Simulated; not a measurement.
# Mo2W3: what a guessed cell relaxes into, part 2 of 4

The task: take a trial cell of Mo2W3 to zero force and stress.

DFT PBE, scalar-relativistic, plane waves, PAW. Earlier steps stand in the parts before.

## 3. Rough relaxation on the coarse mesh

Contents of input.yaml:

```yaml
crystal:
  lattice:
    - [-1.45967206, 1.45967206, 10.32144012]
    - [1.45967206, -1.45967206, 10.32144012]
    - [1.45967206, 1.45967206, -10.32144012]
  atoms:
    - { symbol: Mo, position: [0.7, 0.7, 0.0] }
    - { symbol: Mo, position: [0.3, 0.3, 0.0] }
    - { symbol: W, position: [0.9, 0.9, 0.0] }
    - { symbol: W, position: [0.5, 0.5, 0.0] }
    - { symbol: W, position: [0.1, 0.1, 0.0] }
basis:
  ecutwfc: 420
kpoints:
  mp_grid: { grid: [8, 8, 8] }
hamiltonian:
  xc: pbe
scf:
  occupations: { method: gaussian, width: 0.1 }
  lower_state_search: "off"
output:
  forces: true
  stress: true
  eigenvalues: true
relax:
  adjacent_minimum: "off"
  f_tol: 0.04
  max_steps: 70
  cell: { stress_tol: 0.4 }
```

Command:

```sh
dft run input.yaml --threads 4 --pin off --max-ram 8192MiB --backend cpu --events-out ev --progress --plain --runs-dir out
```

The log of the run:

```text
Warning: RAYON_NUM_THREADS=4 ignored (pool sized by the plan → 4); use --threads N
basis.fft_grid_basis auto: the FFT boxes are laid along the combinations [[1, 0, 1], [0, 1, 1], [0, 0, 1]] of the cell's own vectors, 2.919, 2.919 and 10.526 Å long. The dense box has 20×20×72 points. Along the cell's own vectors, as sized, it would have 72×72×72, 12.96 times as many. Of the 16 symmetry operations that the crystal satisfies within crystal.symmetry.tolerance (time reversal apart; of a slab, those that keep its plane) the dense box along the cell's own vectors carries 16, and the one as laid loses 12 of those. basis.fft_grid_basis: typed keeps the cell's own vectors: state it where this run's energies or levels are differenced outside the engine with another run's, or held beside a run that keeps those vectors.
Engine: dft, aarch64-unknown-linux-gnu
Pseudopotentials: kind: paw
Pseudopotential: Mo, paw, valence charge 14, recommended cutoff 420 eV (normal), Mo.paw
Pseudopotential: W, paw, valence charge 14, recommended cutoff 420 eV (normal), W.paw
Functional definition: PBE
  parameter kappa = 0.804
  parameter beta = 0.06672455060314922
  exchange = pbe_x(kappa = kappa, mu = beta*pi^2/3)
  correlation = pbe_c(beta = beta)
Crystal: 5 atoms, lattice volume = 87.965 Å³
Basis set: ecut = 420 eV, 1695 PW (Γ), FFT grids on a1+a3, a2+a3, a3, exchange–correlation on 40×40×144 points (8 copies of the dense FFT grid, shifted against one another)
Bands: 42, of which v1, the nominal top of the filled ones, is band 35 counted from 1 (34 counted from 0)
Symmetry: 16 space group operations
Space group: I4/mmm (ITA 139), of the structure as read, at distance tolerance 4.4e-5 Å
k-points: 59 of 512
Non-local potential: Mo, projectors of the file, l = 0: 3, l = 1: 2, l = 2: 2, l = 3: 1
Non-local potential: W, projectors of the file, l = 0: 3, l = 1: 2, l = 2: 2, l = 3: 1
PAW form: soft (Blöchl's): semilocal exchange-correlation on the pseudo side does not see the compensation charge
PAW one-centre angular grid: Mo, 590 points (default); XC on 64 Gauss nodes
PAW one-centre angular grid: W, 590 points (default); XC on 64 Gauss nodes
Initial density: superposition of atomic densities (neutral atoms: chi_scale 0, normalization atom), corrected by the library's trained network
Initial wavefunctions: pseudopotential atomic-orbital guess
Functional: x = pbe(κ = 0.804, μ = 0.2195149727645171), c = pbe(β = 0.06672455060314922)
SCF iter   1: F=—  HF=-41063.847742 eV  |F-HF|=—  |Δ(HF+E_count)|=         —  Δρ=5.28e-3  dr2=1.81e-1  ethr=1.77e-3  ⟨swp⟩=4.2  Hψ=9256  notcnv=0
preconditioner: auto → Kerker (q_TF=auto, 2.626 Å⁻¹)  [metal: Δε(μ)=0.011 eV  Ē_g=3.838 eV  σ=0.100 eV  W_gap=0.06  n_scr=24 (ndim 8)  ℏωp=21.7 eV  f_vac=0.000  D(μ)=8.20/eV (n_scr^D=96)]
SCF iter   2: F=—  HF=-41063.843315 eV  |F-HF|=—  |Δ(HF+E_count)|=   4.43e-3  Δρ=2.52e-3  dr2=3.88e-2  ethr=2.58e-4  ⟨swp⟩=1.0  Hψ=2950  notcnv=0
SCF iter   3: F=—  HF=-41063.842390 eV  |F-HF|=—  |Δ(HF+E_count)|=   9.25e-4  Δρ=3.47e-4  dr2=9.62e-5  ethr=5.55e-5  ⟨swp⟩=1.0  Hψ=2384  notcnv=0
SCF iter   4: F=—  HF=-41063.842347 eV  |F-HF|=—  |Δ(HF+E_count)|=   4.29e-5  Δρ=5.70e-5  dr2=3.39e-6  ethr=1.37e-7  ⟨swp⟩=2.0  Hψ=3112  notcnv=0
SCF iter   5: F=—  HF=-41063.842347 eV  |F-HF|=—  |Δ(HF+E_count)|=   5.78e-7  Δρ=1.35e-5  dr2=4.91e-7  ethr=4.84e-9  ⟨swp⟩=2.1  Hψ=3440  notcnv=0
SCF iter   6: F=-41063.842347 eV  HF=-41063.842347 eV  |F-HF|=1.29e-8  |Δ(HF+E_count)|=   4.50e-8  Δρ=3.20e-6  dr2=1.92e-8  ethr=1.43e-10  ⟨swp⟩=7.2  Hψ=9021  notcnv=0
SCF 1 converged in 6 iterations: F = -41063.842347 eV  dr2 = 1.92e-8
relax step   1: F+E_penalty+E_count = -41063.84234658 eV  Δ(F+E_penalty+E_count) = +0.000e0 eV  max|allowed force component| = 1.087e-1 eV/Å  Δτ_max = 0.0000 Å  P = -17.380 GPa  Ω = 87.965 Å³  (6 SCF iters, dr2 threshold 1.00e-7 eV, accepted)
Crystal: 5 atoms, lattice volume = 75.844 Å³
Basis set: ecut = 420 eV, 1517 PW (Γ), FFT grids on a1+a3, a2+a3, a3, exchange–correlation on 40×40×144 points (8 copies of the dense FFT grid, shifted against one another)
Initial density: handed on by an earlier stage of this run
Initial wavefunctions: those handed on with the density
iter 1 solved again at ethr=2.26e-3 eV; its pass at ethr=3.10e-3 eV (dr2=1.58e0 eV) is discarded
SCF iter   1: F=—  HF=-41063.917576 eV  |F-HF|=—  |Δ(HF+E_count)|=         —  Δρ=1.30e-2  dr2=1.58e0  ethr=2.26e-3  ⟨swp⟩=1.0  Hψ=13659  notcnv=0
preconditioner: auto → Kerker (q_TF=auto, 2.692 Å⁻¹)  [metal: Δε(μ)=0.008 eV  Ē_g=4.518 eV  σ=0.100 eV  W_gap=0.05  n_scr=24 (ndim 8)  ℏωp=23.4 eV  f_vac=0.000  D(μ)=4.66/eV (n_scr^D=54)]
SCF iter   2: F=—  HF=-41063.885140 eV  |F-HF|=—  |Δ(HF+E_count)|=   3.24e-2  Δρ=6.64e-3  dr2=4.48e-1  ethr=2.26e-3  ⟨swp⟩=1.0  Hψ=2478  notcnv=0
SCF iter   3: F=—  HF=-41063.871953 eV  |F-HF|=—  |Δ(HF+E_count)|=   1.32e-2  Δρ=9.80e-4  dr2=7.52e-4  ethr=6.40e-4  ⟨swp⟩=1.1  Hψ=2486  notcnv=0
SCF iter   4: F=—  HF=-41063.871786 eV  |F-HF|=—  |Δ(HF+E_count)|=   1.67e-4  Δρ=1.94e-4  dr2=1.73e-4  ethr=1.07e-6  ⟨swp⟩=2.0  Hψ=3360  notcnv=0
SCF iter   5: F=—  HF=-41063.871770 eV  |F-HF|=—  |Δ(HF+E_count)|=   1.62e-5  Δρ=4.12e-5  dr2=2.51e-6  ethr=2.47e-7  ⟨swp⟩=1.0  Hψ=2480  notcnv=0
SCF iter   6: F=-41063.871770 eV  HF=-41063.871770 eV  |F-HF|=7.63e-8  |Δ(HF+E_count)|=   2.25e-7  Δρ=1.00e-5  dr2=1.22e-7  ethr=7.14e-10  ⟨swp⟩=7.8  Hψ=9962  notcnv=0
SCF 2 converged in 6 iterations: F = -41063.871770 eV  dr2 = 1.22e-7
relax step   2: F+E_penalty+E_count = -41063.87176994 eV  Δ(F+E_penalty+E_count) = -2.942e-2 eV  max|allowed force component| = 3.572e-1 eV/Å  Δτ_max = 0.0120 Å  P = +21.758 GPa  Ω = 75.844 Å³  energy of the carried Pulay correction = +3.964e-3 eV  (6 SCF iters, dr2 threshold 5.00e-7 eV, accepted)
Crystal: 5 atoms, lattice volume = 82.071 Å³
Basis set: ecut = 420 eV, 1597 PW (Γ), FFT grids on a1+a3, a2+a3, a3, exchange–correlation on 40×40×144 points (8 copies of the dense FFT grid, shifted against one another)
iter 1 solved again at ethr=2.60e-4 eV; its pass at ethr=3.10e-3 eV (dr2=1.82e-1 eV) is discarded
SCF iter   1: F=—  HF=-41064.233129 eV  |F-HF|=—  |Δ(HF+E_count)|=         —  Δρ=5.37e-3  dr2=1.83e-1  ethr=2.60e-4  ⟨swp⟩=1.0  Hψ=13003  notcnv=0
preconditioner: auto → Kerker (q_TF=auto, 2.657 Å⁻¹)  [metal: Δε(μ)=0.012 eV  Ē_g=4.171 eV  σ=0.100 eV  W_gap=0.07  n_scr=24 (ndim 8)  ℏωp=22.5 eV  f_vac=0.000  D(μ)=7.00/eV (n_scr^D=80)]
SCF iter   2: F=—  HF=-41064.228807 eV  |F-HF|=—  |Δ(HF+E_count)|=   4.32e-3  Δρ=2.84e-3  dr2=4.80e-2  ethr=2.60e-4  ⟨swp⟩=1.0  Hψ=2478  notcnv=0
SCF iter   3: F=—  HF=-41064.227026 eV  |F-HF|=—  |Δ(HF+E_count)|=   1.78e-3  Δρ=4.62e-4  dr2=2.32e-4  ethr=6.86e-5  ⟨swp⟩=1.0  Hψ=2478  notcnv=0
SCF iter   4: F=—  HF=-41064.226967 eV  |F-HF|=—  |Δ(HF+E_count)|=   5.92e-5  Δρ=8.84e-5  dr2=7.36e-6  ethr=3.32e-7  ⟨swp⟩=2.0  Hψ=3340  notcnv=0
iter 5 did not close the SCF: its close was put off for the readings that it lacked (scf_convergence_deferred on its scf_iter line)
SCF iter   5: F=-41064.226966 eV  HF=-41064.226966 eV  |F-HF|=1.07e-7  |Δ(HF+E_count)|=   1.09e-6  Δρ=1.69e-5  dr2=2.60e-7  ethr=1.05e-8  ⟨swp⟩=2.0  Hψ=3332  notcnv=0
SCF iter   6: F=-41064.226966 eV  HF=-41064.226966 eV  |F-HF|=3.59e-9  |Δ(HF+E_count)|=   1.76e-8  Δρ=3.43e-6  dr2=9.79e-9  ethr=3.72e-10  ⟨swp⟩=3.9  Hψ=9000  notcnv=0
SCF 3 converged in 6 iterations: F = -41064.226966 eV  dr2 = 9.79e-9
relax step   3: F+E_penalty+E_count = -41064.22696590 eV  Δ(F+E_penalty+E_count) = -3.552e-1 eV  max|allowed force component| = 1.360e-1 eV/Å  Δτ_max = 0.0117 Å  P = -2.174 GPa  Ω = 82.071 Å³  energy of the carried Pulay correction = +1.857e-3 eV  (6 SCF iters, dr2 threshold 5.00e-7 eV, accepted)
[... from here on, the SCF cycles and remarks between the steps are left out ...]
relax step   4: F+E_penalty+E_count = -41064.23602912 eV  Δ(F+E_penalty+E_count) = -9.063e-3 eV  max|allowed force component| = 9.738e-2 eV/Å  Δτ_max = 0.0115 Å  P = -0.075 GPa  Ω = 81.382 Å³  energy of the carried Pulay correction = +2.082e-3 eV  (6 SCF iters, dr2 threshold 5.00e-7 eV, accepted)
relax step   5: F+E_penalty+E_count = -41064.23944098 eV  Δ(F+E_penalty+E_count) = -3.412e-3 eV  max|allowed force component| = 5.196e-2 eV/Å  Δτ_max = 0.0138 Å  P = +0.520 GPa  Ω = 81.172 Å³  energy of the carried Pulay correction = +2.152e-3 eV  (6 SCF iters, dr2 threshold 5.00e-7 eV, accepted)
relax step   6: F+E_penalty+E_count = -41064.24337968 eV  Δ(F+E_penalty+E_count) = -3.939e-3 eV  max|allowed force component| = 1.603e-2 eV/Å  Δτ_max = 0.0181 Å  P = +0.607 GPa  Ω = 81.134 Å³  energy of the carried Pulay correction = +2.164e-3 eV  (6 SCF iters, dr2 threshold 5.00e-7 eV, accepted)
relax step   7: F+E_penalty+E_count = -41063.84743336 eV  Δ(F+E_penalty+E_count) = +3.959e-1 eV  max|allowed force component| = 1.466e0 eV/Å  Δτ_max = 0.1801 Å  P = +4.956 GPa  Ω = 80.738 Å³  energy of the carried Pulay correction = +2.295e-3 eV  (7 SCF iters, dr2 threshold 5.00e-7 eV, rejected (line search))
relax step   8: F+E_penalty+E_count = -41064.24819296 eV  Δ(F+E_penalty+E_count) = -4.813e-3 eV  max|allowed force component| = 5.006e-2 eV/Å  Δτ_max = 0.0068 Å  P = +0.096 GPa  Ω = 81.300 Å³  energy of the carried Pulay correction = +2.109e-3 eV  (9 SCF iters, accepted)
relax step   9: F+E_penalty+E_count = -41064.32050477 eV  Δ(F+E_penalty+E_count) = -7.231e-2 eV  max|allowed force component| = 3.601e-1 eV/Å  Δτ_max = 0.0233 Å  P = +0.436 GPa  Ω = 81.244 Å³  energy of the carried Pulay correction = +2.128e-3 eV  (6 SCF iters, dr2 threshold 5.00e-7 eV, accepted)
relax step  10: F+E_penalty+E_count = -41064.36143405 eV  Δ(F+E_penalty+E_count) = -4.093e-2 eV  max|allowed force component| = 4.249e-1 eV/Å  Δτ_max = 0.0050 Å  P = +0.339 GPa  Ω = 81.281 Å³  energy of the carried Pulay correction = +2.115e-3 eV  (6 SCF iters, dr2 threshold 5.00e-7 eV, accepted)
relax step  11: F+E_penalty+E_count = -41064.57870756 eV  Δ(F+E_penalty+E_count) = -2.173e-1 eV  max|allowed force component| = 4.026e-1 eV/Å  Δτ_max = 0.0511 Å  P = +1.261 GPa  Ω = 81.291 Å³  energy of the carried Pulay correction = +2.112e-3 eV  (6 SCF iters, dr2 threshold 5.00e-7 eV, accepted)
relax step  12: F+E_penalty+E_count = -41064.60589296 eV  Δ(F+E_penalty+E_count) = -2.719e-2 eV  max|allowed force component| = 9.571e-2 eV/Å  Δτ_max = 0.0295 Å  P = -0.085 GPa  Ω = 81.770 Å³  energy of the carried Pulay correction = +1.955e-3 eV  (6 SCF iters, dr2 threshold 5.00e-7 eV, accepted)
relax step  13: F+E_penalty+E_count = -41064.60843376 eV  Δ(F+E_penalty+E_count) = -2.541e-3 eV  max|allowed force component| = 1.141e-1 eV/Å  Δτ_max = 0.0117 Å  P = -0.388 GPa  Ω = 81.924 Å³  energy of the carried Pulay correction = +1.905e-3 eV  (6 SCF iters, dr2 threshold 5.00e-7 eV, accepted)
relax step  14: F+E_penalty+E_count = -41064.61128529 eV  Δ(F+E_penalty+E_count) = -2.852e-3 eV  max|allowed force component| = 2.695e-2 eV/Å  Δτ_max = 0.0052 Å  P = +0.311 GPa  Ω = 81.752 Å³  energy of the carried Pulay correction = +1.961e-3 eV  (6 SCF iters, dr2 threshold 5.00e-7 eV, accepted)
Basis set: ecut = 420 eV, 1617 PW (Γ), FFT grids on a1+a3, a2+a3, a3, exchange–correlation on 40×40×160 points (8 copies of the dense FFT grid, shifted against one another)
Initial wavefunctions: pseudopotential atomic-orbital guess (no wavefunctions were taken with the density)
iter 1 solved again at ethr=2.20e-8 eV; its pass at ethr=3.10e-3 eV (dr2=1.54e-5 eV) is discarded
SCF iter   1: F=—  HF=-41064.610433 eV  |F-HF|=—  |Δ(HF+E_count)|=         —  Δρ=3.27e-4  dr2=8.27e-6  ethr=2.20e-8  ⟨swp⟩=3.5  Hψ=16733  notcnv=0
preconditioner: auto → Kerker (q_TF=auto, 2.659 Å⁻¹)  [metal: Δε(μ)=0.006 eV  Ē_g=4.336 eV  σ=0.100 eV  W_gap=0.03  n_scr=24 (ndim 8)  ℏωp=22.5 eV  f_vac=0.000  D(μ)=5.20/eV (n_scr^D=56)]
SCF iter   2: F=—  HF=-41064.610459 eV  |F-HF|=—  |Δ(HF+E_count)|=   2.55e-5  Δρ=1.71e-4  dr2=2.21e-6  ethr=1.18e-8  ⟨swp⟩=1.0  Hψ=2478  notcnv=0
SCF iter   3: F=—  HF=-41064.610471 eV  |F-HF|=—  |Δ(HF+E_count)|=   1.22e-5  Δρ=7.71e-6  dr2=1.17e-8  ethr=3.16e-9  ⟨swp⟩=3.0  Hψ=4833  notcnv=0
iter 4 did not close the SCF: its close was put off for the readings that it lacked (scf_convergence_deferred on its scf_iter line)
SCF iter   4: F=-41064.610471 eV  HF=-41064.610471 eV  |F-HF|=2.91e-11  |Δ(HF+E_count)|=   8.14e-9  Δρ=9.09e-7  dr2=3.39e-10  ethr=1.67e-11  ⟨swp⟩=2.3  Hψ=3660  notcnv=0
iter 5 did not close the SCF: its close was put off for the readings that it lacked (scf_convergence_deferred on its scf_iter line)
SCF iter   5: F=-41064.610471 eV  HF=-41064.610471 eV  |F-HF|=7.28e-12  |Δ(HF+E_count)|=  1.38e-10  Δρ=1.39e-7  dr2=1.32e-11  ethr=1.00e-12  ⟨swp⟩=1.1  Hψ=2489  notcnv=0
SCF iter   6: F=-41064.610471 eV  HF=-41064.610471 eV  |F-HF|=7.28e-12  |Δ(HF+E_count)|=  2.18e-11  Δρ=3.07e-8  dr2=6.63e-13  ethr=1.00e-12  ⟨swp⟩=1.8  Hψ=5403  notcnv=0
SCF 15 converged in 6 iterations: F = -41064.610471 eV  dr2 = 6.63e-13
relax step  15: F+E_penalty+E_count = -41064.61047092 eV  Δ(F+E_penalty+E_count) = +8.144e-4 eV  max|allowed force component| = 2.696e-2 eV/Å  Δτ_max = 0.0000 Å  P = +0.316 GPa  Ω = 81.752 Å³  stress off target by 3.18e-1 GPa  SCF on the basis re-selected at this cell (its energy is not comparable with the rows above)  (6 SCF iters)
basis re-selected at this cell: Δ(F+E_penalty+E_count) = +8.144e-4 eV, ΔP = +0.005 GPa vs the last step (what re-selecting the basis moved, of the pressure what is left beyond the Pulay correction that the steps carried, after the strain that the cell walked since its last selection, with what the two solves' SCF thresholds leave and, on support functions, any second-order correction that the steps lacked; it is no measure of the basis error at this ecutwfc). The dense FFT grid was sized anew with the basis: this SCF ran on 20×20×80 points, the steps before it on 20×20×72, so part of this shift can come from that change (see relax.cell in the input reference). This SCF's stress stands 3.18e-1 GPa from its target on what of the cell is left free (relax.cell.stress_tol is 4.00e-1 GPa) and its largest allowed force component is 2.70e-2 eV/Å (relax.f_tol is 4.00e-2 eV/Å): within both
SCF converged after 6 iterations
Free energy (F): -41064.610471 eV
Harris-Foulkes:  -41064.610471 eV  (|F-HF|=7.28e-12)
Internal energy: -41064.584480 eV  (E = F + TS)
E sigma→0 (E₀):  -41064.597476 eV
Entropy (-TS):   -0.025991 eV (-5.198 meV/atom)
Fermi energy:    21.076944 eV
--- Per-component energies (eV) ---
  E_band       = -411.708404
  E_kinetic    = 2227.132058
  E_local      = -3512.005487  (includes V_loc(G=0)·N_el)
  E_nonlocal   = 287.407210
  E_hartree    = 1209.858928
  E_xc         = -1165.840195
  E_vxc        = -1171.803699  (∫ρ·V_xc dr)
  E_paw        = -32089.594991  (= ΣΔE_a)
  E_vpaw       = -662.156246  (= ΣTr[D̂ρ^β])
  E_aug_tail   = -0.000083  (compensation charges beyond the density's cutoff)
  E_ewald      = -8021.541921
  E_smearing   = -0.025991  (= −TS)
  E_closure    = -0.000000  (closes the sum)
  Σ components = -41064.610471   (vs F -41064.610471, Δ=0.00e0)
--- Forces (eV/Å), atoms counted from 1 ---
  atom   1  Mo     0.00000000     0.00000000     0.01565347
  atom   2  Mo     0.00000000     0.00000000    -0.01565347
  atom   3  W     -0.00000000    -0.00000000     0.02695735
  atom   4  W      0.00000000     0.00000000    -0.00000000
  atom   5  W     -0.00000000     0.00000000    -0.02695735
  max |Σ_I F_I| component: 6.94e-18 eV/Å
--- Stress (GPa, compression-positive) ---
        0.317733       0.000000       0.000000
        0.000000       0.317733      -0.000000
        0.000000       0.000000       0.313659
  P = ⅓ Tr σ = 0.3164 GPa (3.164 kbar)
--- Band table (eV; the first three rows and the last of 59) ---
  k-point 0: bands = ["-52.9995", "-52.9585", "-52.9344", "-40.0701", "-39.9777", "-17.6024", "-17.2808", "-16.9488", "-16.7759", "-16.7759", "-16.6883", "-16.6883", "-16.6170", "-16.6170", "-14.3466", "-13.8424", "-13.5754", "-13.5754", "-13.4526", "-13.4526", "12.1784", "13.7816", "14.5991", "15.4155", "15.9880", "16.4857", "16.6878", "17.7526", "17.7633", "18.6635", "19.6596", "19.7159", "20.8294", "20.9594", "20.9594", "21.0581", "21.1912", "22.1342", "22.1342", "22.2019", "22.2019", "24.0282"]
  k-point 1: bands = ["-52.9740", "-52.9373", "-52.9175", "-40.0258", "-39.9465", "-17.5314", "-17.2768", "-17.0048", "-16.9232", "-16.8749", "-16.8265", "-16.7888", "-16.7865", "-16.7456", "-14.2905", "-13.8869", "-13.7242", "-13.6597", "-13.6180", "-13.5864", "13.1413", "14.6363", "15.4494", "16.2764", "16.7843", "17.2424", "17.4154", "18.3343", "18.3405", "19.4143", "19.4189", "19.4403", "19.5274", "19.6901", "19.9932", "21.1382", "21.4228", "21.6423", "21.7013", "22.3604", "22.3825", "23.3705"]
  k-point 2: bands = ["-52.9128", "-52.8862", "-52.8767", "-39.9188", "-39.8716", "-17.3977", "-17.3431", "-17.2668", "-17.1789", "-17.1695", "-17.1496", "-17.0471", "-16.9991", "-16.9241", "-14.2111", "-14.0711", "-14.0588", "-13.9300", "-13.8995", "-13.7750", "15.2808", "16.3624", "16.9506", "17.5691", "17.6876", "18.0664", "18.0688", "18.2111", "18.9046", "18.9220", "19.2780", "19.2856", "19.2882", "19.3989", "21.3073", "21.4705", "21.4972", "21.5333", "21.8582", "21.9198", "21.9284", "22.0896"]
  k-point 58: bands = ["-52.9995", "-52.9585", "-52.9344", "-40.0701", "-39.9777", "-17.6032", "-17.2786", "-16.9503", "-16.7759", "-16.7759", "-16.6883", "-16.6883", "-16.6170", "-16.6170", "-14.3461", "-13.8428", "-13.5754", "-13.5754", "-13.4526", "-13.4526", "12.2806", "13.3828", "14.9036", "15.5368", "16.0005", "16.3932", "17.0405", "17.1359", "18.3419", "18.4402", "19.5454", "19.5462", "20.5597", "20.6503", "21.1663", "21.1663", "21.3933", "21.3933", "22.1281", "23.3356", "23.3356", "23.6356"]
--- Relaxed structure (14 steps of the walk, 13 accepted, 1 SCFs on fresh bases) ---
  F+E_penalty+E_count = -41064.61047092 eV   max|allowed force component| = 2.696e-2 eV/Å   (the final SCF, on the basis selected at the relaxed cell)
  cell:  # Å, volume = 81.7515 Å³
    - [-1.3476653266919147, 1.3476653266919147, 11.253090916279003]
    - [1.3476653266919147, -1.3476653266919147, 11.253090916279003]
    - [1.3476653266919147, 1.3476653266919147, -11.253090916279003]
  atoms:
    - { symbol: Mo, position: [0.700163117859397, 0.700163117859397, 8.57576567188477e-33] }
    - { symbol: Mo, position: [0.29983688214060294, 0.29983688214060294, 5.4140472858860746e-33] }
    - { symbol: W, position: [0.8995990135500389, 0.8995990135500389, -9.07737419928956e-34] }
    - { symbol: W, position: [0.5, 0.5, 6.736432896237056e-33] }
    - { symbol: W, position: [0.1004009864499612, 0.1004009864499612, -5.671071230138707e-33] }
```

It took 45 s on 4 threads of Arm Neoverse V2, shared host; peak memory 0.53 GiB.

Relaxation path:

| step | energy from step 1 (eV/cell) | largest force component (eV/Å) | pressure (GPa) | volume (Å³) |
| --- | --- | --- | --- | --- |
| 1 | 0.0000 | 0.1087 | -17.38 | 87.97 |
| 2 | -0.0294 | 0.3572 | 21.76 | 75.84 |
| 3 | -0.3846 | 0.1360 | -2.17 | 82.07 |
| 4 | -0.3937 | 0.0974 | -0.07 | 81.38 |
| 5 | -0.3971 | 0.0520 | 0.52 | 81.17 |
| 6 | -0.4010 | 0.0160 | 0.61 | 81.13 |
| 7 | -0.0051 | 1.4657 | 4.96 | 80.74 |
| 8 | -0.4058 | 0.0501 | 0.10 | 81.30 |
| 9 | -0.4782 | 0.3601 | 0.44 | 81.24 |
| 10 | -0.5191 | 0.4249 | 0.34 | 81.28 |
| 11 | -0.7364 | 0.4026 | 1.26 | 81.29 |
| 12 | -0.7635 | 0.0957 | -0.08 | 81.77 |
| 13 | -0.7661 | 0.1141 | -0.39 | 81.92 |
| 14 | -0.7689 | 0.0270 | 0.31 | 81.75 |
| 15 | -0.7681 | 0.0270 | 0.32 | 81.75 |

Step 1 is the start. Step 15 repeats the geometry before it on a plane-wave basis chosen anew for that cell, so its energy need not be comparable with the rows above. Step 7 was tried and not accepted.

Lengths and angles in the start's conventional setting:

|  | before | after | change |
| --- | --- | --- | --- |
| a (Å) | 2.919 | 2.695 | -7.7 % |
| b (Å) | 2.919 | 2.695 | -7.7 % |
| c (Å) | 20.643 | 22.506 | +9.0 % |
| volume (Å³/atom) | 17.59 | 16.35 | -7.1 % |
| shortest distance (Å) | 2.919 | 2.695 | -7.7 % |
| space group (0.01 Å) | I4/mmm | I4/mmm | same |

The run keeps the 16 symmetry operations of the start, so it could not have lowered the symmetry.

(Part 2 of 4 ends here.)
